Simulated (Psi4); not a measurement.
**GaF (SMILES [F][Ga]): B3LYP/pcseg-3 (sweep point 4)**

What is the vertical singlet–triplet gap of GaF at B3LYP/pcseg-3 (sweep point 4)? Input form: a Python script.

Program for the calculation: Psi4 1.11.

**1. The system as given**

The species is GaF (2 atoms), meant as a singlet with charge 0. SMILES: `[F][Ga]`. The shape is that of a PBE0-D4/def2-TZVP optimisation.

Bond lengths: F1–Ga2 1.787 Å.

**2. A single-point energy at B3LYP/pcseg-3 (sweep point 4)**

calc.py

```python
import psi4

psi4.set_memory('1600 MB')
psi4.set_num_threads(1)
psi4.core.set_output_file('output.dat', False)

geom = psi4.geometry("""
0 1
F      0.00000000     0.00000000     0.01190527
Ga     0.00000000     0.00000000     3.38799548
units bohr
symmetry c1
""")

psi4.set_options({
    'basis': 'pcseg-3',
    'puream': True,
    'scf_type': 'pk',
    'dft_radial_points': 99,
    'dft_spherical_points': 590,
})

e = psi4.energy('b3lyp', molecule=geom)
print(f'total energy {e:.8f} hartree = {e * 27.211386:.5f} eV')
```

Started as:

```console
$ python calc.py
```

output.dat, shortened:

```text
[...]
  Running in c1 symmetry.
[...]
  Nuclear repulsion =   82.639971874448236
[...]
  Multiplicity = 1
[...]
  Nalpha       = 20
  Nbeta        = 20
[...]
    Number of basis functions: 128
[...]
   @RKS iter   1: -2023.23583371119071   -1.98994e+00   2.23925e-02 DIIS/ADIIS
[...]
   @RKS iter   9: -2024.91370190739826   -4.06876e-08   4.22139e-07 DIIS
[...]
    Orbital Energies [Eh]
    ---------------------
    Doubly Occupied:
       1A   -372.452958     2A    -45.847906     3A    -40.594716
       4A    -40.594716     5A    -40.591878     6A    -24.618709
       7A     -5.492093     8A     -3.776858     9A     -3.776858
      10A     -3.769399    11A     -1.114036    12A     -0.832968
      13A     -0.832968    14A     -0.827691    15A     -0.827691
      16A     -0.823043    17A     -0.444254    18A     -0.376442
      19A     -0.376442    20A     -0.285377
[...]
  @RKS Final Energy: -2024.91370190739826
   => Energetics <=
    Nuclear Repulsion Energy =             82.6399718744482357
    One-Electron Energy =               -2990.0196308682916424
    Two-Electron Energy =                 951.3983401082253977
    DFT Exchange-Correlation Energy =     -68.9323830217801259
    Empirical Dispersion Energy =           0.0000000000000000
    VV10 Nonlocal Energy =                  0.0000000000000000
    Total Energy =                      -2024.9137019073980355
[...]
 Multipole Moments:
 ------------------------------------------------------------------------------------
     Multipole            Electronic (a.u.)      Nuclear  (a.u.)        Total (a.u.)
 ------------------------------------------------------------------------------------
 L = 1.  Multiply by 2.5417464519 to convert [e a0] to [Debye]
 Dipole X            :          0.0000000            0.0000000            0.0000000
 Dipole Y            :          0.0000000            0.0000000            0.0000000
 Dipole Z            :          2.1430431           -1.2049111            0.9381320
 Magnitude           :                                                    0.9381320
[...]
```

On the terminal:

```text
total energy -2024.91370191 hartree = -55100.70836 eV
```

Wall time 17 s (1 thread of Intel Xeon at 2.70GHz, shared host); peak memory 0.96 GiB.

**3. The triplet**

run.py

```python
import psi4

psi4.set_memory('1600 MB')
psi4.set_num_threads(1)
psi4.core.set_output_file('run.log', False)

geom = psi4.geometry("""
0 3
F      0.00000000     0.00000000     0.01190527
Ga     0.00000000     0.00000000     3.38799548
units au
symmetry c1
""")

psi4.set_options({
    'basis': 'pcseg-3',
    'reference': 'uks',
    'puream': True,
    'scf_type': 'pk',
    'dft_radial_points': 99,
    'dft_spherical_points': 590,
    'maxiter': 100,
})

e, wfn = psi4.energy("B3LYP", molecule=geom, return_wfn=True)
print(f'total energy {e:.8f} hartree = {e * 27.211386:.5f} eV')
```

Started as:

```console
$ python run.py
```

run.log, shortened:

```text
[...]
  Running in c1 symmetry.
[...]
  Nuclear repulsion =   82.639971874448236
[...]
  Multiplicity = 3
[...]
  Nalpha       = 21
  Nbeta        = 19
[...]
    Number of basis functions: 128
[...]
   @UKS iter   1: -2022.99300786081722   -1.74711e+00   2.25873e-02 DIIS/ADIIS
[...]
   @UKS iter  10: -2024.76238963466358   -1.15243e-07   8.48115e-07 DIIS
[...]
   @S^2 Observed:                2.002488142E+00
[...]
    Orbital Energies [Eh]
    ---------------------
    Alpha Occupied:
       1A   -372.497060     2A    -45.890342     3A    -40.638144
       4A    -40.635931     5A    -40.635505     6A    -24.668780
       7A     -5.538036     8A     -3.825832     9A     -3.818249
      10A     -3.817574    11A     -1.160734    12A     -0.878797
      13A     -0.878405    14A     -0.876405    15A     -0.871316
      16A     -0.869300    17A     -0.494529    18A     -0.416468
      19A     -0.414450    20A     -0.348477    21A     -0.148230
    Alpha Virtual:
      22A     -0.093490    23A     -0.017602    24A      0.055497
      25A      0.055853    26A      0.061302    27A      0.100284
[...]
  @UKS Final Energy: -2024.76238963466358
   => Energetics <=
    Nuclear Repulsion Energy =             82.6399718744482357
    One-Electron Energy =               -2988.2580058228991220
    Two-Electron Energy =                 949.7542308441703653
    DFT Exchange-Correlation Energy =     -68.8985865303832270
    Empirical Dispersion Energy =           0.0000000000000000
    VV10 Nonlocal Energy =                  0.0000000000000000
    Total Energy =                      -2024.7623896346638048
[...]
 Multipole Moments:
 ------------------------------------------------------------------------------------
     Multipole            Electronic (a.u.)      Nuclear  (a.u.)        Total (a.u.)
 ------------------------------------------------------------------------------------
 L = 1.  Multiply by 2.5417464519 to convert [e a0] to [Debye]
 Dipole X            :         -0.0000000            0.0000000           -0.0000000
 Dipole Y            :         -0.0000000            0.0000000           -0.0000000
 Dipole Z            :          2.0734186           -1.2049111            0.8685076
 Magnitude           :                                                    0.8685076
[...]
```

Standard output:

```text
total energy -2024.76238963 hartree = -55096.59094 eV
```

Run time: 22 s. Hardware: 1 thread of Intel Xeon at 2.70GHz, shared host; peak memory 0.97 GiB.

**4. Results**

Level: B3LYP/pcseg-3 (sweep point 4).

```
                                        quantity           value
                           singlet: total energy  -2024.91370 Eh
                          singlet: dipole moment          2.38 D
                            singlet: HOMO energy        -7.77 eV
                            singlet: LUMO energy        -1.73 eV
                          singlet: HOMO–LUMO gap         6.03 eV
                           triplet: total energy  -2024.76239 Eh
                          triplet: dipole moment          2.21 D
     triplet: HOMO energy (highest over α and β)        -4.03 eV
                                   triplet: ⟨S²⟩           2.002
vertical energy of the triplet above the singlet        4.117 eV
```

In words: At this shape the triplet lies 4.12 eV (95 kcal/mol) above the singlet.
